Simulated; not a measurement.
# CoGe: magnetic states, part 2 of 3

The task, for CoGe: relax the cell, then find which magnetic order is lowest.

DFT PBE, scalar-relativistic, plane waves, PAW for the base; runs at other levels say so in their headings and inputs. The steps go on from the part before. Steps at another level of theory say so in their titles or inputs.

## (4) The relaxation

input.yaml reads:

```yaml
crystal:
  lattice:
    - [0.0, 2.6325835692, 2.6325835692]
    - [2.6325835692, 0.0, 2.6325835692]
    - [2.6325835692, 2.6325835692, 0.0]
  atoms:
    - { symbol: Co, position: [0.0, 0.0, 0.0] }
    - { symbol: Ge, position: [0.25, 0.25, 0.25] }
basis:
  ecutwfc: 420
kpoints:
  mp_grid: { grid: [14, 14, 14] }
hamiltonian:
  xc: pbe
scf:
  occupations: { method: gaussian, width: 0.1 }
output:
  forces: true
  stress: true
  eigenvalues: true
  write_density: true
  write_potential: true
  elf: true
  volumetric_format: npy
relax:
  adjacent_minimum: "off"
  f_tol: 0.01
  max_steps: 80
  cell: { stress_tol: 0.05 }
```

Command:

```sh
$ dft run input.yaml --threads 1 --pin off --max-ram 2560MiB --backend cpu --events-out ev --progress --plain --runs-dir out
```

The log of the run:

```text
Warning: RAYON_NUM_THREADS=1 ignored (pool sized by the plan → 1); use --threads N
[... 9 set-up lines as earlier in the session ...]
Crystal: 2 atoms, lattice volume = 36.490 Å³
Basis set: ecut = 420 eV, 725 PW (Γ), exchange–correlation on 50×50×50 points (8 copies of the dense FFT grid, shifted against one another)
Bands: 20, of which v1, the nominal top of the filled ones, is band 16 counted from 1 (15 counted from 0)
[... 1 set-up line as earlier in the session ...]
Space group: F-43m (ITA 216), of the structure as read, at distance tolerance 3.3e-5 Å
k-points: 104 of 2744 (time reversal used)
[... 8 set-up lines as earlier in the session ...]
SCF iter   1: F=—  HF=-9420.148152 eV  |F-HF|=—  |Δ(HF+E_count)|=         —  Δρ=4.25e-3  dr2=3.98e-3  ethr=1.77e-3  ⟨swp⟩=5.9  Hψ=8610  notcnv=0
preconditioner: auto → LDOS  [metal: Δε(μ)=0.023 eV  Ē_g=16.695 eV  σ=0.100 eV  W_gap=0.13  n_scr=14 (ndim 8)  ℏωp=29.5 eV  f_vac=0.014  D(μ)=1.16/eV (n_scr^D=14)  β→1.0]
SCF iter   2: F=—  HF=-9420.149210 eV  |F-HF|=—  |Δ(HF+E_count)|=   1.06e-3  Δρ=6.46e-3  dr2=9.71e-3  ethr=1.28e-5  ⟨swp⟩=2.0  Hψ=4574  notcnv=0
SCF iter   3: F=—  HF=-9420.148702 eV  |F-HF|=—  |Δ(HF+E_count)|=   5.08e-4  Δρ=3.83e-3  dr2=3.67e-3  ethr=1.28e-5  ⟨swp⟩=2.1  Hψ=2757  notcnv=0
SCF iter   4: F=—  HF=-9420.148401 eV  |F-HF|=—  |Δ(HF+E_count)|=   3.01e-4  Δρ=1.33e-3  dr2=4.18e-4  ethr=1.19e-5  ⟨swp⟩=1.0  Hψ=2042  notcnv=0
SCF iter   5: F=—  HF=-9420.148362 eV  |F-HF|=—  |Δ(HF+E_count)|=   3.81e-5  Δρ=2.06e-4  dr2=9.53e-6  ethr=1.35e-6  ⟨swp⟩=1.2  Hψ=2066  notcnv=0
SCF iter   6: F=—  HF=-9420.148368 eV  |F-HF|=—  |Δ(HF+E_count)|=   6.00e-6  Δρ=4.87e-6  dr2=4.82e-9  ethr=3.23e-10  ⟨swp⟩=8.6  Hψ=14141  notcnv=0
SCF iter   7: F=-9420.148368 eV  HF=-9420.148368 eV  |F-HF|=1.06e-10  |Δ(HF+E_count)|=   3.95e-9  Δρ=1.25e-6  dr2=3.16e-10  ethr=1.55e-11  ⟨swp⟩=5.2  Hψ=11137  notcnv=0
SCF 1 converged in 7 iterations: F = -9420.148368 eV  dr2 = 3.16e-10
relax step   1: F+E_penalty+E_count = -9420.14836846 eV  Δ(F+E_penalty+E_count) = +0.000e0 eV  max|allowed force component| = 7.633e-17 eV/Å  Δτ_max = 0.0000 Å  P = +0.178 GPa  Ω = 36.490 Å³  (7 SCF iters, dr2 threshold 1.00e-7 eV, accepted)
Crystal: 2 atoms, lattice volume = 36.531 Å³
[... 2 set-up lines as earlier in the session ...]
iter 1 solved again at ethr=4.32e-8 eV; its pass at ethr=3.10e-3 eV (dr2=1.34e-5 eV) is discarded
SCF iter   1: F=—  HF=-9420.148383 eV  |F-HF|=—  |Δ(HF+E_count)|=         —  Δρ=1.74e-4  dr2=1.12e-5  ethr=4.32e-8  ⟨swp⟩=2.3  Hψ=10384  notcnv=0
preconditioner: auto → LDOS  [metal: Δε(μ)=0.020 eV  Ē_g=16.680 eV  σ=0.100 eV  W_gap=0.11  n_scr=14 (ndim 8)  ℏωp=29.5 eV  f_vac=0.011  D(μ)=1.16/eV (n_scr^D=14)  β→1.0]
SCF iter   2: F=—  HF=-9420.148386 eV  |F-HF|=—  |Δ(HF+E_count)|=   3.38e-6  Δρ=3.21e-4  dr2=2.60e-5  ethr=3.62e-8  ⟨swp⟩=2.0  Hψ=2572  notcnv=0
SCF iter   3: F=—  HF=-9420.148385 eV  |F-HF|=—  |Δ(HF+E_count)|=   1.74e-6  Δρ=1.32e-4  dr2=4.09e-6  ethr=3.62e-8  ⟨swp⟩=2.0  Hψ=2562  notcnv=0
SCF iter   4: F=—  HF=-9420.148384 eV  |F-HF|=—  |Δ(HF+E_count)|=   3.89e-7  Δρ=2.00e-5  dr2=9.31e-8  ethr=1.32e-8  ⟨swp⟩=1.0  Hψ=2080  notcnv=0
SCF iter   5: F=-9420.148384 eV  HF=-9420.148384 eV  |F-HF|=3.18e-9  |Δ(HF+E_count)|=   8.45e-9  Δρ=3.10e-6  dr2=2.48e-9  ethr=2.55e-10  ⟨swp⟩=7.0  Hψ=10875  notcnv=0
SCF 2 converged in 5 iterations: F = -9420.148384 eV  dr2 = 2.48e-9
relax step   2: F+E_penalty+E_count = -9420.14838413 eV  Δ(F+E_penalty+E_count) = -1.568e-5 eV  max|allowed force component| = 9.888e-17 eV/Å  Δτ_max = 0.0000 Å  P = +0.071 GPa  Ω = 36.531 Å³  energy of the carried Pulay correction = -1.599e-5 eV  (5 SCF iters, dr2 threshold 7.92e-8 eV, accepted)
Crystal: 2 atoms, lattice volume = 36.558 Å³
iter 1 solved again at ethr=1.97e-8 eV; its pass at ethr=3.10e-3 eV (dr2=6.12e-6 eV) is discarded
SCF iter   1: F=—  HF=-9420.148378 eV  |F-HF|=—  |Δ(HF+E_count)|=         —  Δρ=1.19e-4  dr2=5.15e-6  ethr=1.97e-8  ⟨swp⟩=2.3  Hψ=10371  notcnv=0
preconditioner: auto → LDOS  [metal: Δε(μ)=0.020 eV  Ē_g=16.676 eV  σ=0.100 eV  W_gap=0.11  n_scr=14 (ndim 8)  ℏωp=29.5 eV  f_vac=0.011  D(μ)=1.17/eV (n_scr^D=14)  β→1.0]
SCF iter   2: F=—  HF=-9420.148381 eV  |F-HF|=—  |Δ(HF+E_count)|=   2.75e-6  Δρ=2.21e-4  dr2=1.22e-5  ethr=1.66e-8  ⟨swp⟩=2.0  Hψ=2577  notcnv=0
SCF iter   3: F=—  HF=-9420.148380 eV  |F-HF|=—  |Δ(HF+E_count)|=   8.40e-7  Δρ=8.68e-5  dr2=1.78e-6  ethr=1.66e-8  ⟨swp⟩=2.0  Hψ=2561  notcnv=0
SCF iter   4: F=—  HF=-9420.148380 eV  |F-HF|=—  |Δ(HF+E_count)|=   1.70e-7  Δρ=1.24e-5  dr2=3.51e-8  ethr=5.75e-9  ⟨swp⟩=1.0  Hψ=2081  notcnv=0
SCF iter   5: F=-9420.148380 eV  HF=-9420.148380 eV  |F-HF|=1.42e-9  |Δ(HF+E_count)|=   2.87e-9  Δρ=2.11e-6  dr2=1.22e-9  ethr=4.06e-11  ⟨swp⟩=7.0  Hψ=10779  notcnv=0
SCF 3 converged in 5 iterations: F = -9420.148380 eV  dr2 = 1.22e-9
relax step   3: F+E_penalty+E_count = -9420.14837956 eV  Δ(F+E_penalty+E_count) = +4.576e-6 eV  max|allowed force component| = 4.452e-17 eV/Å  Δτ_max = 0.0000 Å  P = +0.000 GPa  Ω = 36.558 Å³  energy of the carried Pulay correction = -2.659e-5 eV  (5 SCF iters, dr2 threshold 1.26e-8 eV, accepted)
[... 1 set-up line as earlier in the session ...]
iter 1 solved again at ethr=1.68e-7 eV; its pass at ethr=3.10e-3 eV (dr2=5.20e-5 eV) is discarded
SCF iter   1: F=—  HF=-9420.148408 eV  |F-HF|=—  |Δ(HF+E_count)|=         —  Δρ=9.32e-6  dr2=7.79e-9  ethr=1.68e-7  ⟨swp⟩=3.1  Hψ=14087  notcnv=0
eigensolver tolerance schedule: the retry pair's looser diagonalisation over-reported the residual by 6673.85 of it (diagonalisation noise at 0.56 of the residual, at the tolerance the schedule requests for it); recorded, not acted on — ethr = c·dr2/N_el stays at c = 1.0e-1
SCF iter   2: F=—  HF=-9420.148409 eV  |F-HF|=—  |Δ(HF+E_count)|=   8.39e-7  Δρ=1.21e-5  dr2=4.12e-8  ethr=2.51e-11  ⟨swp⟩=2.9  Hψ=4722  notcnv=0
SCF iter   3: F=—  HF=-9420.148409 eV  |F-HF|=—  |Δ(HF+E_count)|=   3.10e-9  Δρ=1.83e-5  dr2=8.11e-8  ethr=2.51e-11  ⟨swp⟩=2.0  Hψ=3702  notcnv=0
SCF iter   4: F=—  HF=-9420.148409 eV  |F-HF|=—  |Δ(HF+E_count)|=   7.00e-9  Δρ=1.33e-6  dr2=4.48e-10  ethr=2.51e-11  ⟨swp⟩=2.0  Hψ=3692  notcnv=0
SCF iter   5: F=-9420.148409 eV  HF=-9420.148409 eV  |F-HF|=0.00e0  |Δ(HF+E_count)|=  4.73e-11  Δρ=2.09e-7  dr2=1.18e-11  ethr=1.00e-12  ⟨swp⟩=3.8  Hψ=9355  notcnv=0
SCF 4 converged in 5 iterations: F = -9420.148409 eV  dr2 = 1.18e-11
relax step   4: F+E_penalty+E_count = -9420.14840852 eV  Δ(F+E_penalty+E_count) = -2.897e-5 eV  max|allowed force component| = 3.643e-17 eV/Å  Δτ_max = 0.0000 Å  P = +0.001 GPa  Ω = 36.558 Å³  stress off target by 8.82e-4 GPa  SCF on the basis re-selected at this cell (its energy is not comparable with the rows above)  (5 SCF iters)
basis re-selected at this cell: Δ(F+E_penalty+E_count) = -2.897e-5 eV, ΔP = +0.001 GPa vs the last step (what re-selecting the basis moved, of the pressure what is left beyond the Pulay correction that the steps carried, after the strain that the cell walked since its last selection, with what the two solves' SCF thresholds leave and, on support functions, any second-order correction that the steps lacked; it is no measure of the basis error at this ecutwfc). This SCF's stress stands 8.82e-4 GPa from its target on what of the cell is left free (relax.cell.stress_tol is 5.00e-2 GPa) and its largest allowed force component is 3.64e-17 eV/Å (relax.f_tol is 1.00e-2 eV/Å): within both
SCF converged after 5 iterations
Free energy (F): -9420.148409 eV
Harris-Foulkes:  -9420.148409 eV  (|F-HF|=0.00e0)
Internal energy: -9420.142583 eV  (E = F + TS)
E sigma→0 (E₀):  -9420.145496 eV
Entropy (-TS):   -0.005826 eV (-2.913 meV/atom)
Fermi energy:    9.749477 eV
--- Per-component energies (eV) ---
  E_band       = -503.345558
  E_kinetic    = 568.060413
  E_local      = -6194.471997  (includes V_loc(G=0)·N_el)
  E_nonlocal   = 878.097818
  E_hartree    = 2661.694440
  E_xc         = -233.468017
  E_vxc        = -268.226205  (∫ρ·V_xc dr)
  E_paw        = -3539.549270  (= ΣΔE_a)
  E_vpaw       = -810.195039  (= ΣTr[D̂ρ^β])
  E_aug_tail   = 0.000355  (compensation charges beyond the density's cutoff)
  E_ewald      = -3560.506324
  E_smearing   = -0.005826  (= −TS)
  E_closure    = -0.000000  (closes the sum)
  Σ components = -9420.148409   (vs F -9420.148409, Δ=0.00e0)
--- Forces (eV/Å), atoms counted from 1 ---
  atom   1  Co     0.00000000     0.00000000    -0.00000000
  atom   2  Ge     0.00000000     0.00000000     0.00000000
  max |Σ_I F_I| component: 9.37e-17 eV/Å
--- Stress (GPa, compression-positive) ---
        0.000882       0.000000       0.000000
        0.000000       0.000882      -0.000000
        0.000000      -0.000000       0.000882
  P = ⅓ Tr σ = 0.0009 GPa (0.009 kbar)
--- Band table (eV; the first three rows and the last of 104) ---
  k-point 0: bands = ["-84.4375", "-47.7730", "-47.7730", "-47.7730", "-14.0719", "-14.0719", "-14.0719", "-14.0446", "-14.0446", "-0.5315", "7.6675", "7.6675", "7.6675", "8.9374", "8.9374", "15.6758", "15.6758", "15.6758", "17.0694", "18.2144"]
  k-point 1: bands = ["-84.4375", "-47.7731", "-47.7730", "-47.7730", "-14.0720", "-14.0717", "-14.0717", "-14.0445", "-14.0445", "-0.4615", "7.6140", "7.6838", "7.6838", "8.9308", "8.9308", "14.7844", "15.4877", "15.4877", "17.3515", "18.4398"]
  k-point 2: bands = ["-84.4375", "-47.7735", "-47.7731", "-47.7731", "-14.0722", "-14.0710", "-14.0710", "-14.0442", "-14.0442", "-0.2551", "7.4564", "7.7274", "7.7274", "8.9166", "8.9166", "13.3563", "15.0707", "15.0707", "17.3912", "18.9086"]
  k-point 103: bands = ["-84.4373", "-47.7750", "-47.7745", "-47.7739", "-14.0738", "-14.0691", "-14.0613", "-14.0462", "-14.0388", "2.3475", "6.6670", "7.3726", "8.4538", "8.8882", "8.9467", "9.2909", "9.8460", "10.8251", "18.2686", "19.3608"]
--- Relaxed structure (3 steps of the walk, 3 accepted, 1 SCFs on fresh bases) ---
  F+E_penalty+E_count = -9420.14840852 eV   max|allowed force component| = 3.643e-17 eV/Å   (the final SCF, on the basis selected at the relaxed cell)
  cell:  # Å, volume = 36.5581 Å³
    - [-4.6367885499349866e-33, 2.634214038456762, 2.634214038456762]
    - [2.634214038456762, 7.643058049343383e-34, 2.634214038456762]
    - [2.634214038456762, 2.634214038456762, -5.60490923618515e-33]
  atoms:
    - { symbol: Co, position: [-3.0482253993752845e-34, 3.779799495225353e-34, -8.535031118250801e-35] }
    - { symbol: Ge, position: [0.25, 0.25, 0.25] }
```

Run time: 29 s. Hardware: 1 thread of Arm Neoverse V2, shared host; peak memory 0.39 GiB.

Step by step:

```
step  E - E(step 1) (eV/cell)  largest force component (eV/Å)  pressure (GPa)  volume (Å³)
   1                   0.0000                          0.0000            0.18        36.49
   2                   0.0000                          0.0000            0.07        36.53
   3                   0.0000                          0.0000            0.00        36.56
   4                   0.0000                          0.0000            0.00        36.56
```

Step 1 is the start. Step 4 repeats the geometry before it on a plane-wave basis chosen anew for that cell, so its energy need not be comparable with the rows above.

Lengths and angles in the start's conventional setting:

|  | before | after | change |
| --- | --- | --- | --- |
| a (Å) | 5.265 | 5.268 | +0.1 % |
| b (Å) | 5.265 | 5.268 | +0.1 % |
| c (Å) | 5.265 | 5.268 | +0.1 % |
| volume (Å³/atom) | 18.25 | 18.28 | +0.2 % |
| shortest distance (Å) | 2.280 | 2.281 | +0.1 % |
| space group (0.01 Å) | F-43m | F-43m | same |

The run keeps the 24 symmetry operations of the start, so it could not have lowered the symmetry.

Axes a, b and c in the maps are those of this run's conventional cell (a, b, c = 5.268, 5.268, 5.268 Å).

Density in a lattice plane of the grid's cell (edges 5.27 and 5.27 Å, at 0.000 of the third edge), which holds Co.

Ten even steps from '0' (0.03 e/Å³) to '9' (57.16 e/Å³):
```
531000000000000000000013
100000000000000000000000
000000000000000000000000
000000000000000000000000
000000000000000000000000
000000000000000000000000
000000000000000000000000
000000000000100000000000
000000000013531000000000
000000000026962000000000
000000000013531000000000
000000000000100000000000
000000000000000000000000
000000000000000000000000
000000000000000000000000
000000000000000000000000
000000000000000000000000
100000000000000000000000
531000000000000000000013
962000000000000000000026
```
Columns run along the first of these edges and rows up along the second, over one cell in 24 and 20 even steps from the bottom left corner. Atoms in the plane (fractional): Co at (0.00, 0.00), Co at (0.50, 0.50).

ELF in the same plane.

Ten even steps from '0' (0.03) to '9' (0.98):
```
985211221000000012211258
542112222100000122221124
221123333211111233332112
111234443321112334443211
122344444322122344444322
112334443211111234443321
111233332112221123333211
000122221124542112222100
000012211258985211221000
000011111379997311111000
000012211258985211221000
000122221124542112222100
111233332112221123333211
112334443211111234443321
122344444322122344444322
111234443321112334443211
221123333211111233332112
542112222100000122221124
985211221000000012211258
997311111000000011111379
```
Columns run along the first of these edges and rows up along the second, over one cell in 24 and 20 even steps from the bottom left corner. Atoms in the plane (fractional): Co at (0.00, 0.00), Co at (0.50, 0.50).

Both are smooth fields of the valence electrons: close to the nuclei they are not physical.

Outside the cores ELF peaks at 0.51 beside Ge, off the lines to its neighbours, 1.1 Å from Ge.

## (5) Start: large parallel starting moments

input.yaml reads:

```yaml
crystal:
  lattice:
    - [0.0, 2.6342140385, 2.6342140385]
    - [2.6342140385, 0.0, 2.6342140385]
    - [2.6342140385, 2.6342140385, 0.0]
  atoms:
    - { symbol: Co, position: [0.0, 0.0, 0.0], spin: 3.5 }
    - { symbol: Ge, position: [0.25, 0.25, 0.25] }
basis:
  ecutwfc: 420
kpoints:
  mp_grid: { grid: [14, 14, 14] }
hamiltonian:
  xc: pbe
scf:
  occupations: { method: gaussian, width: 0.1 }
  lower_state_search: "off"
output:
  forces: true
  stress: true
  eigenvalues: true
  populations: true
magnetization:
  spin_polarized: true
```

Command:

```sh
$ dft run input.yaml --threads 1 --pin off --max-ram 2560MiB --backend cpu --events-out ev --progress --plain --runs-dir out
```

The log of the run, cut to the lines that bear on the results:

```text
Warning: RAYON_NUM_THREADS=1 ignored (pool sized by the plan → 1); use --threads N
[...]
[... 4 set-up lines as earlier in the session ...]
[...]
Crystal: 2 atoms, lattice volume = 36.558 Å³
Basis set: ecut = 420 eV, 725 PW (Γ), exchange–correlation on 50×50×50 points (8 copies of the dense FFT grid, shifted against one another)
[...]
WARN: the starting moments were not kept: the SCF closed with an absolute magnetisation of 8.8e-6 μB, where they sum to 3.5 μB in size (1 site). That is at most 0.1 of that sum. Measured as dr2_m measures the in/out step, that magnetisation stands 8.5e-11 eV from none, at or under the [...]
Fermi energy:    9.749475 eV
[...]
--- Forces (eV/Å), atoms counted from 1 ---
  atom   1  Co     0.00000000     0.00000000    -0.00000000
  atom   2  Ge    -0.00000000     0.00000000     0.00000000
[...]
--- Stress (GPa, compression-positive) ---
        0.000919       0.000000       0.000000
        0.000000       0.000919      -0.000000
        0.000000      -0.000000       0.000919
  P = ⅓ Tr σ = 0.0009 GPa (0.009 kbar)
--- Band table (eV; the first three rows and the last of 208) ---
[... band rows left out ...]
[...]
--- Löwdin populations: 2 sites ---
  site symbol       q [e]    m [muB]
     0     Co     16.6632     0.0000
     1     Ge     14.2015    -0.0000
  spilling = 0.004365 (of n_electrons = 31.000000)
```

It took 33 s on 1 thread of Arm Neoverse V2, shared host; peak memory 0.42 GiB.

This run gives -4710.0727 eV/atom at zero smearing, pressure 0.00 GPa and no gap on the mesh. The moments have vanished. The log warns that the starting moments were lost.

## (6) Magnetic start: antiferromagnetic, doubled cell, propagation vector (0, 0, 1/2)

input.yaml reads:

```yaml
crystal:
  lattice:
    - [0.0, 2.6342140385, 2.6342140385]
    - [2.6342140385, 0.0, 2.6342140385]
    - [5.2684280769, 5.2684280769, 0.0]
  atoms:
    - { symbol: Co, position: [1.0, 0.0, 1.0], spin: 2.0 }
    - { symbol: Ge, position: [0.25, 0.25, 0.125] }
    - { symbol: Co, position: [1.0, 0.0, 0.5], spin: -2.0 }
    - { symbol: Ge, position: [0.25, 0.25, 0.625] }
basis:
  ecutwfc: 420
kpoints:
  mp_grid: { grid: [14, 14, 7] }
hamiltonian:
  xc: pbe
scf:
  occupations: { method: gaussian, width: 0.1 }
  lower_state_search: "off"
output:
  forces: true
  stress: true
  eigenvalues: true
  populations: true
magnetization:
  spin_polarized: true
```

Command:

```sh
$ dft run input.yaml --threads 1 --pin off --max-ram 2560MiB --backend cpu --events-out ev --progress --plain --runs-dir out
```

The log of the run, cut to the lines that bear on the results:

```text
Warning: RAYON_NUM_THREADS=1 ignored (pool sized by the plan → 1); use --threads N
[...]
[... 4 set-up lines as earlier in the session ...]
[...]
Crystal: 4 atoms, lattice volume = 73.116 Å³
Basis set: ecut = 420 eV, 1443 PW (Γ), exchange–correlation on 50×50×100 points (8 copies of the dense FFT grid, shifted against one another)
[...]
WARN: the starting moments were not kept: the SCF closed with an absolute magnetisation of 2.5e-5 μB, where they sum to 4 μB in size (2 sites). That is at most 0.1 of that sum. Measured as dr2_m measures the in/out step, that magnetisation stands 5.3e-10 eV from none, at or under the [...]
  atom   2  Ge     0.00000136     0.00000136    -0.00000136
  atom   3  Co    -0.00000217    -0.00000217     0.00000217
  atom   4  Ge     0.00000136     0.00000136    -0.00000136
[...]
--- Stress (GPa, compression-positive) ---
        0.000899      -0.000013       0.000013
       -0.000013       0.000899       0.000013
        0.000013       0.000013       0.000899
  P = ⅓ Tr σ = 0.0009 GPa (0.009 kbar)
--- Band table (eV; the first three rows and the last of 288) ---
[...]
--- Löwdin populations: 4 sites ---
  site symbol       q [e]    m [muB]
     0     Co     16.6632    -0.0000
     1     Ge     14.2015     0.0000
     2     Co     16.6632     0.0000
     3     Ge     14.2015    -0.0000
  spilling = 0.004365 (of n_electrons = 62.000000)
```

It took 78 s on 1 thread of Arm Neoverse V2, shared host; peak memory 0.67 GiB.

This run gives -4710.0727 eV/atom at zero smearing, pressure 0.00 GPa and no gap on the mesh. The moments have vanished. The log warns that the starting moments were lost.

## (7) The magnetic starts in order of energy

All runs keep the base geometry. A propagation vector, in units of the reciprocal vectors, doubles the cell. Energies are extrapolated to zero smearing. Site moments are spin moments in atom-centred spheres that scale with the neighbour distance.

```
                                                          start                    ends  energy above the lowest (meV/atom)  site moments (μB)  gap on the mesh (eV)  pressure (GPa)  CPU time
                                                        no spin  non-magnetic (imposed)                                0.00               none                 metal             0.0      29 s
                                large parallel starting moments            non-magnetic                                0.00     none over 0.05                 metal             0.0      33 s
antiferromagnetic, doubled cell, propagation vector (0, 0, 1/2)            non-magnetic                                0.00     none over 0.05                 metal             0.0      78 s
```

## (8) Magnetic start with r2SCAN: no spin polarisation

input.yaml reads:

```yaml
crystal:
  lattice:
    - [0.0, 2.6342140385, 2.6342140385]
    - [2.6342140385, 0.0, 2.6342140385]
    - [2.6342140385, 2.6342140385, 0.0]
  atoms:
    - { symbol: Co, position: [0.0, 0.0, 0.0] }
    - { symbol: Ge, position: [0.25, 0.25, 0.25] }
basis:
  ecutwfc: 500
kpoints:
  mp_grid: { grid: [14, 14, 14] }
hamiltonian:
  xc: r2scan
scf:
  occupations: { method: gaussian, width: 0.1 }
  lower_state_search: "off"
output:
  forces: true
  stress: true
  eigenvalues: true
```

Command:

```sh
$ dft run input.yaml --threads 1 --pin off --max-ram 2560MiB --backend cpu --events-out ev --progress --plain --runs-dir out
```

The log of the run, cut to the lines that bear on the results:

```text
Warning: RAYON_NUM_THREADS=1 ignored (pool sized by the plan → 1); use --threads N
[...]
[... 1 set-up line as earlier in the session ...]
Pseudopotential: Co, paw, valence charge 17, recommended cutoff 500 eV (meta_gga), Co.paw
Pseudopotential: Ge, paw, valence charge 14, recommended cutoff 500 eV (meta_gga), Ge.paw
Functional definition: r2SCAN
[...]
Crystal: 2 atoms, lattice volume = 36.558 Å³
[...]
--- Stress (GPa, compression-positive) ---
       -3.153479      -0.000000       0.000000
        0.000000      -3.153479      -0.000000
        0.000000      -0.000000      -3.153479
  P = ⅓ Tr σ = -3.1535 GPa (-31.535 kbar)
--- Band table (eV; the first three rows and the last of 104) ---
  k-point 0: bands = ["-88.1049", "-49.9889", "-49.9889", "-49.9889", "-14.8075", "-14.8075", "-14.8075", "-14.7785", "-14.7785", "-1.1267", "7.3999", "7.3999", "7.3999", "8.6379", "8.6379", "15.7425", "15.7425", "15.7425", "17.6963", "18.4589"]
[...]
```

It took 14 s on 1 thread of Arm Neoverse V2, shared host; peak memory 0.51 GiB.

This run gives -4716.5471 eV/atom at zero smearing, pressure -3.15 GPa and no gap on the mesh.

[end of part 2 of 3]
